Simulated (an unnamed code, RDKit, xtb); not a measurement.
# C6H10F+: which of the isomers drawn lies lowest?, part 2 of 2

A sample of isomers of C6H10F+ (charge +1) is drawn. Aim: find which of them has the lowest free energy at 298.15 K, then its properties. The sample is small against all isomers, and the most stable one of this formula need not be in it.

xtb, the unnamed code and PySCF; isolated molecules.

### 6 Ranking at B3LYP-D3(BJ)/def2-SVP

```csv
label,spin,r2SCAN-D4/def2-SVP (kcal/mol),"B3LYP-D3(BJ)/def2-SVP, relaxed (kcal/mol)",time
c825c,singlet,0.0,0.0,80 s
c494c,singlet,6.1,5.4,41 s
c723a,singlet,6.9,6.3,82 s
c992a,singlet,7.0,6.6,30 s
c421b,singlet,4.7,7.0,54 s
c538b,singlet,7.8,9.5,47 s
```

c825c: Bond lengths: C1–C2 1.547 Å, C2–C3 1.467 Å, C3–C4 1.381 Å, C4–C5 1.398 Å, C5–C6 1.465 Å, C5–F7 1.300 Å, C1–H8 1.099 Å, C1–H9 1.100 Å, C1–H10 1.099 Å, C2–H11 1.112 Å, C2–H12 1.100 Å, C3–H13 1.098 Å, C4–H14 1.092 Å, C6–H15 1.106 Å, C6–H16 1.096 Å, C6–H17 1.106 Å. Some angles: C1–C2–C3 112.7°, C2–C3–C4 125.3°, C3–C4–C5 121.7°, C4–C5–C6 126.7°, C4–C5–F7 118.4°, C6–C5–F7 114.9°, C1–C2–H11 107.5°, C1–C2–H12 112.1°, C3–C2–H11 105.2°, C3–C2–H12 111.5°.

c494c: Bond lengths: C1–C2 1.464 Å, C2–C3 1.386 Å, C3–C4 1.400 Å, C4–C5 1.486 Å, C4–C6 1.485 Å, C6–F7 1.361 Å, C1–H8 1.097 Å, C1–H9 1.108 Å, C1–H10 1.108 Å, C2–H11 1.093 Å, C3–H12 1.095 Å, C5–H13 1.104 Å, C5–H14 1.106 Å, C5–H15 1.098 Å, C6–H16 1.110 Å, C6–H17 1.110 Å. Some angles: C1–C2–C3 123.9°, C2–C3–C4 125.7°, C3–C4–C5 118.8°, C3–C4–C6 126.9°, C5–C4–C6 114.3°, C4–C6–F7 116.4°, C1–C2–H11 117.3°, C3–C2–H11 118.8°, C2–C1–H8 114.3°, C2–C1–H9 108.9°.

c723a: Bond lengths: C1–C2 1.559 Å, C2–C3 1.482 Å, C3–C4 1.479 Å, C3–C5 1.408 Å, C5–C6 1.371 Å, C6–F7 1.286 Å, C1–H8 1.099 Å, C1–H9 1.099 Å, C1–H10 1.099 Å, C2–H11 1.100 Å, C2–H12 1.101 Å, C4–H13 1.108 Å, C4–H14 1.095 Å, C4–H15 1.104 Å, C5–H16 1.094 Å, C6–H17 1.096 Å. Some angles: C1–C2–C3 109.3°, C2–C3–C4 117.4°, C2–C3–C5 118.0°, C4–C3–C5 124.5°, C3–C5–C6 123.1°, C5–C6–F7 120.5°, C1–C2–H11 109.0°, C1–C2–H12 108.7°, C3–C2–H11 110.3°, C3–C2–H12 110.3°.

c992a: Bond lengths: C1–C2 1.488 Å, C2–C3 1.472 Å, C2–C4 1.414 Å, C4–C5 1.372 Å, C5–C6 1.474 Å, C6–F7 1.357 Å, C1–H8 1.104 Å, C1–H9 1.097 Å, C1–H10 1.104 Å, C3–H11 1.108 Å, C3–H12 1.096 Å, C3–H13 1.108 Å, C4–H14 1.093 Å, C5–H15 1.096 Å, C6–H16 1.112 Å, C6–H17 1.112 Å. Some angles: C1–C2–C3 117.8°, C1–C2–C4 123.2°, C3–C2–C4 119.0°, C2–C4–C5 123.7°, C4–C5–C6 123.1°, C5–C6–F7 112.6°, C2–C1–H8 110.5°, C2–C1–H9 112.0°, C2–C1–H10 110.5°, C2–C3–H11 108.9°.

### 7 Harmonic analysis of the finalists

The lowest few in one piece go on as finalists (c538b drops out). In this search the thermal terms come from GFN2-xTB at its own nearest minimum. The first, c825c:

Input file start.xyz:

```xyz
17
c825c
C     -1.608545    -2.901635     0.167712
C     -1.460552    -1.364955     0.070381
C     -0.310714    -0.857456     0.826470
C     -0.353227     0.168196     1.750545
C      0.793585     0.598156     2.425379
C      0.874287     1.669132     3.422364
F      1.921460     0.006133     2.165875
H     -1.837941    -3.208730     1.198110
H     -0.693671    -3.417783    -0.159797
H     -2.434753    -3.222829    -0.481189
H     -1.244374    -1.117152    -0.992196
H     -2.387761    -0.841853     0.346829
H      0.657477    -1.340175     0.638193
H     -1.292060     0.676241     1.981866
H      1.281773     1.252248     4.362671
H     -0.096363     2.143516     3.604726
H      1.613461     2.419261     3.084098
```

Command:

```
xtb start.xyz --gfn 2 --ohess tight --chrg 1
```

The log of the run, shortened:

```text
* xtb version 6.7.1
[...]
          :  # basis functions                  38          :
[...]
          :  # electrons                        40          :
[...]
          :  Hamiltonian                  GFN2-xTB          :
[...]
          :  net charge                          1          :
          :  unpaired electrons                  0          :
[...]
   *** convergence criteria satisfied after 11 iterations ***
[...]
   *** GEOMETRY OPTIMIZATION CONVERGED AFTER 20 ITERATIONS ***
[...]
   *** convergence criteria satisfied after 3 iterations ***
[...]
         ::                     SUMMARY                     ::
         :::::::::::::::::::::::::::::::::::::::::::::::::::::
         :: total energy             -22.190177027916 Eh    ::
         :: gradient norm              0.000419348568 Eh/a0 ::
         :: HOMO-LUMO gap              1.893871912697 eV    ::
         ::.................................................::
         :: SCC energy               -22.501637152527 Eh    ::
         :: -> isotropic ES            0.097691766974 Eh    ::
         :: -> anisotropic ES         -0.013558016110 Eh    ::
         :: -> anisotropic XC          0.011523896389 Eh    ::
         :: -> dispersion             -0.007865146534 Eh    ::
         :: repulsion energy           0.311460124611 Eh    ::
         :: add. restraining           0.000000000000 Eh    ::
         :: total charge               1.000000000000 e     ::
         :::::::::::::::::::::::::::::::::::::::::::::::::::::
[...]
        20        2.0000           -0.5954267             -16.2024 (HOMO)
        21                         -0.5258282             -14.3085 (LUMO)
[...]
molecular dipole:
                 x           y           z       tot (Debye)
 q only:       -0.673       0.025       3.095
   full:       -0.610       0.099       3.104       8.045
molecular quadrupole (traceless):
[...]
          | TOTAL ENERGY              -22.190177027920 Eh   |
          | TOTAL ENTHALPY            -22.040236129877 Eh   |
          | TOTAL FREE ENERGY         -22.083848760634 Eh   |
          | GRADIENT NORM               0.000419446752 Eh/α |
[...]
```

### 8 Zero-point energy and free-energy terms

As xtb prints them, at 298.15 K, with its own treatment of low modes:

```csv
label,SMILES,spin,lowest mode (cm⁻¹),zero-point (kcal/mol),G − E (kcal/mol)
c825c,CC/C=C/[C+](C)F,singlet,50,87.9,66.7
c494c,C/C=C/[C+](C)CF,singlet,40,87.4,66.3
c723a,CC[C+](C)/C=C/F,singlet,57,88.6,67.4
c992a,C[C+](C)/C=C/CF,singlet,71i,87.3,66.6
c421b,C[C+]1CCC[C@@H]1F,singlet,105,89.0,69.4
```

c992a keeps an imaginary mode, so the thermal terms were not taken at a true minimum.

### 9 Last filter: a higher level

Each finalist gets a single point at CCSD(T)/def2-SVP + MP2/def2-TZVPP - MP2/def2-SVP.

c825c, CCSD(T)/def2-SVP:

Input file input.yaml:

```yaml
crystal:
  periodic: [false, false, false]
  atoms:
    - {symbol: C, position_ang: [-1.608545, -2.901635, 0.167712]}
    - {symbol: C, position_ang: [-1.460552, -1.364955, 0.070381]}
    - {symbol: C, position_ang: [-0.310714, -0.857456, 0.826470]}
    - {symbol: C, position_ang: [-0.353227, 0.168196, 1.750545]}
    - {symbol: C, position_ang: [0.793585, 0.598156, 2.425379]}
    - {symbol: C, position_ang: [0.874287, 1.669132, 3.422364]}
    - {symbol: F, position_ang: [1.921460, 0.006133, 2.165875]}
    - {symbol: H, position_ang: [-1.837941, -3.208730, 1.198110]}
    - {symbol: H, position_ang: [-0.693671, -3.417783, -0.159797]}
    - {symbol: H, position_ang: [-2.434753, -3.222829, -0.481189]}
    - {symbol: H, position_ang: [-1.244374, -1.117152, -0.992196]}
    - {symbol: H, position_ang: [-2.387761, -0.841853, 0.346829]}
    - {symbol: H, position_ang: [0.657477, -1.340175, 0.638193]}
    - {symbol: H, position_ang: [-1.292060, 0.676241, 1.981866]}
    - {symbol: H, position_ang: [1.281773, 1.252248, 4.362671]}
    - {symbol: H, position_ang: [-0.096363, 2.143516, 3.604726]}
    - {symbol: H, position_ang: [1.613461, 2.419261, 3.084098]}
basis:
  gaussian: {orbitals: def2-SVP}
total_charge: 1
correlation: {method: ccsd_t, frozen_orbitals: {C: 1, H: 0, F: 1}}
```

Command:

```
dft run input.yaml --threads 2 --pin off --max-ram 5220MiB --events-out events.jsonl --progress --plain --runs-dir runs
```

The log of the run, shortened:

```text
Warning: RAYON_NUM_THREADS=2 ignored (pool sized by the plan → 2); use --threads N
Functional definition: HF
  name "HF"
[...]
1528 factors; integrals over basis functions are off by at most 1.4e-3 eV
[...]
mean field -9032.80693945 eV, -331.9495323684 hartree, gradient 1.5e-6 eV, S^2 0.000000; 0 other end points of the search recorded, 0 dependent functions left out
7 core orbitals not correlated: weight in the atoms' cores, before any rotation towards them, 1.000 or more for the frozen orbitals, at most 0.000 for the correlated occupied ones
reference -9032.80693945 eV, -331.9495323684 hartree; 20, 20 occupied and 121, 121 virtual orbitals, 1528 factors
second order -26.75056268 eV of doubles, -0.00000000 eV of singles
cycle   1  -27.75127669 eV  change    -1.0e0 eV  update   1.3e-1
[...]
cycle  11  -28.64657552 eV  change    1.8e-5 eV  update   2.3e-5
perturbative correction -0.94871571 eV, -0.0348646592 hartree
Total energy: -9062.40223068 eV, -333.0371392607 hartree
```

Wall time 58 s (2 threads of Intel Xeon at 2.70GHz, shared host); peak memory 1.4 GiB.

### 10 c825c at MP2/def2-TZVPP

input.yaml: that of step 9 with these lines changed.

```diff
@@ -21,4 +21,4 @@
 basis:
-  gaussian: {orbitals: def2-SVP}
+  gaussian: {orbitals: def2-TZVPP}
 total_charge: 1
-correlation: {method: ccsd_t, frozen_orbitals: {C: 1, H: 0, F: 1}}
+correlation: {method: mp2, frozen_orbitals: {C: 1, H: 0, F: 1}}
```

Command:

```
dft run input.yaml --threads 2 --pin off --max-ram 5220MiB --events-out events.jsonl --progress --plain --runs-dir runs
```

The log of the run:

```text
Warning: RAYON_NUM_THREADS=2 ignored (pool sized by the plan → 2); use --threads N
[... 2 set-up lines as earlier in the session ...]
  exchange = exact_x
  correlation = 0
2120 factors; integrals over basis functions are off by at most 1.1e-3 eV
mean field evaluation 1: about -9036.6478 eV, gradient 5.0e1 eV
mean field evaluation 2: about -9036.9592 eV, gradient 5.0e1 eV
mean field evaluation 4: about -9043.0757 eV, gradient 6.0e0 eV
mean field evaluation 8: about -9043.1970 eV, gradient 4.8e-1 eV
mean field evaluation 16: about -9043.1986 eV, gradient 1.4e-6 eV
mean field -9043.19863163 eV, -332.3314200124 hartree, gradient 1.4e-6 eV, S^2 0.000000; 0 other end points of the search recorded, 0 dependent functions left out
7 core orbitals not correlated: weight in the atoms' cores, before any rotation towards them, 1.000 or more for the frozen orbitals, at most 0.000 for the correlated occupied ones
reference -9043.19863163 eV, -332.3314200124 hartree; 20, 20 occupied and 330, 330 virtual orbitals, 2120 factors
second order -33.07727697 eV of doubles, -0.00000000 eV of singles
Total energy: -9076.27590860 eV, -333.5469875203 hartree
```

Wall time 21 s (2 threads of Intel Xeon at 2.70GHz, shared host); peak memory 1.2 GiB.

### 11 c494c at CCSD(T)/def2-SVP

Input file input.yaml:

```yaml
crystal:
  periodic: [false, false, false]
  atoms:
    - {symbol: C, position_ang: [-1.383255, -3.057216, 0.499709]}
    - {symbol: C, position_ang: [-1.091950, -1.876947, 1.316059]}
    - {symbol: C, position_ang: [-0.272012, -0.836691, 0.906530]}
    - {symbol: C, position_ang: [0.032938, 0.306372, 1.655603]}
    - {symbol: C, position_ang: [0.937760, 1.328650, 1.067480]}
    - {symbol: C, position_ang: [-0.452428, 0.632965, 3.020886]}
    - {symbol: F, position_ang: [-1.268079, -0.284199, 3.607832]}
    - {symbol: H, position_ang: [-0.891413, -3.061221, -0.481240]}
    - {symbol: H, position_ang: [-1.108754, -3.966105, 1.071296]}
    - {symbol: H, position_ang: [-2.481237, -3.148352, 0.378646]}
    - {symbol: H, position_ang: [-1.554806, -1.823699, 2.304387]}
    - {symbol: H, position_ang: [0.182491, -0.904865, -0.087571]}
    - {symbol: H, position_ang: [0.552323, 1.649252, 0.083830]}
    - {symbol: H, position_ang: [1.922760, 0.867930, 0.867865]}
    - {symbol: H, position_ang: [1.080051, 2.208763, 1.708060]}
    - {symbol: H, position_ang: [-0.973722, 1.610824, 2.960271]}
    - {symbol: H, position_ang: [0.439329, 0.801527, 3.659289]}
basis:
  gaussian:
    orbitals: def2-SVP
total_charge: 1
correlation:
  method: ccsd_t
  frozen_orbitals: {C: 1, H: 0, F: 1}
```

Command:

```
dft run input.yaml --threads 2 --pin off --max-ram 5220MiB --events-out events.jsonl --progress --plain --runs-dir runs
```

The log of the run, shortened:

```text
Warning: RAYON_NUM_THREADS=2 ignored (pool sized by the plan → 2); use --threads N
[... 2 set-up lines as earlier in the session ...]
[...]
1526 factors; integrals over basis functions are off by at most 1.3e-3 eV
[...]
mean field -9032.59252972 eV, -331.9416529562 hartree, gradient 1.3e-6 eV, S^2 0.000000; 0 other end points of the search recorded, 0 dependent functions left out
7 core orbitals not correlated: weight in the atoms' cores, before any rotation towards them, 1.000 or more for the frozen orbitals, at most 0.000 for the correlated occupied ones
reference -9032.59252972 eV, -331.9416529562 hartree; 20, 20 occupied and 121, 121 virtual orbitals, 1526 factors
second order -26.63773420 eV of doubles, -0.00000000 eV of singles
cycle   1  -27.69866043 eV  change    -1.1e0 eV  update   1.2e-1
[...]
cycle  10  -28.57384518 eV  change   -2.1e-5 eV  update   3.7e-5
perturbative correction -0.93648347 eV, -0.0344151328 hartree
Total energy: -9062.10285837 eV, -333.0261375312 hartree
```

Run time: 54 s. Hardware: 2 threads of Intel Xeon at 2.70GHz, shared host; peak memory 1.4 GiB.

### 12 Putting it together

Energies in kcal/mol from c825c; G adds the thermal terms to the CCSD(T)/def2-SVP + MP2/def2-TZVPP - MP2/def2-SVP energy. The columns left of the relaxed level are at the tight-binding geometries.

```csv
label,SMILES,spin,GFN2-xTB,HF/STO-3G,r2SCAN-D4/def2-SVP,B3LYP-D3(BJ)/def2-SVP,HF/def2-SVP,MP2/def2-SVP,CCSD(T)/def2-SVP + MP2/def2-TZVPP - MP2/def2-SVP,G,share at equilibrium,T1
c825c,CC/C=C/[C+](C)F,singlet,0.0,0.0,0.0,0.0,0.0,0.0,0.0,0.0,100.0 %,0.015
c494c,C/C=C/[C+](C)CF,singlet,-0.1,13.8,6.1,5.4,4.9,7.5,5.8,5.4,< 0.1 %,0.014
c723a,CC[C+](C)/C=C/F,singlet,5.2,5.9,6.9,6.3,8.3,5.9,5.1,5.8,< 0.1 %,0.015
c992a,C[C+](C)/C=C/CF,singlet,-0.1,14.3,7.0,6.6,5.6,8.0,6.1,6.0,< 0.1 %,0.014
c421b,C[C+]1CCC[C@@H]1F,singlet,-11.1,-9.9,4.7,7.0,7.6,5.4,4.1,6.7,< 0.1 %,0.013
```

Lowest found: c825c, `CC/C=C/[C+](C)F`, a singlet. Bond lengths: C1–C2 1.547 Å, C2–C3 1.467 Å, C3–C4 1.381 Å, C4–C5 1.398 Å, C5–C6 1.465 Å, C5–F7 1.300 Å, C1–H8 1.099 Å, C1–H9 1.100 Å, C1–H10 1.099 Å, C2–H11 1.112 Å, C2–H12 1.100 Å, C3–H13 1.098 Å, C4–H14 1.092 Å, C6–H15 1.106 Å, C6–H16 1.096 Å, C6–H17 1.106 Å. Some angles: C1–C2–C3 112.7°, C2–C3–C4 125.3°, C3–C4–C5 121.7°, C4–C5–C6 126.7°, C4–C5–F7 118.4°, C6–C5–F7 114.9°, C1–C2–H11 107.5°, C1–C2–H12 112.1°, C3–C2–H11 105.2°, C3–C2–H12 111.5°.

```xyz
17

C    -1.6085   -2.9016    0.1677
C    -1.4606   -1.3650    0.0704
C    -0.3107   -0.8575    0.8265
C    -0.3532    0.1682    1.7505
C     0.7936    0.5982    2.4254
C     0.8743    1.6691    3.4224
F     1.9215    0.0061    2.1659
H    -1.8379   -3.2087    1.1981
H    -0.6937   -3.4178   -0.1598
H    -2.4348   -3.2228   -0.4812
H    -1.2444   -1.1172   -0.9922
H    -2.3878   -0.8419    0.3468
H     0.6575   -1.3402    0.6382
H    -1.2921    0.6762    1.9819
H     1.2818    1.2522    4.3627
H    -0.0964    2.1435    3.6047
H     1.6135    2.4193    3.0841
```

### 13 Summary of results

The summary covers parts 1 to 2.

| quantity | value |
| --- | --- |
| lowest structure found | CC/C=C/[C+](C)F, singlet |
| next finalist | C/C=C/[C+](C)CF, singlet, 5.4 kcal/mol higher in G |
| share at equilibrium, among the finalists | 100.0 % |
| funnel | 39 starts, 33 minima at GFN2-xTB, 18 screening runs, 6 relaxed, 5 ranked |

What this shows: The lowest structure found is `CC/C=C/[C+](C)F`. The margin of 5.4 kcal/mol over the next finalist is beyond the usual error of the last level; it says nothing of structures that weren't ranked. r2SCAN-D4/def2-SVP, B3LYP-D3(BJ)/def2-SVP, HF/def2-SVP and MP2/def2-SVP already put its bonding pattern lowest among the structures in one piece; GFN2-xTB and HF/STO-3G favour the singlet C[C+]1CCC[C@@H]1F. 10 minima inside the window were never screened. Lowest found is not proven lowest: the search is finite, and each finalist counts with one conformer. Only 14 drawn patterns were tried, so whole families of isomers are missing, and the result ranks this sample alone.
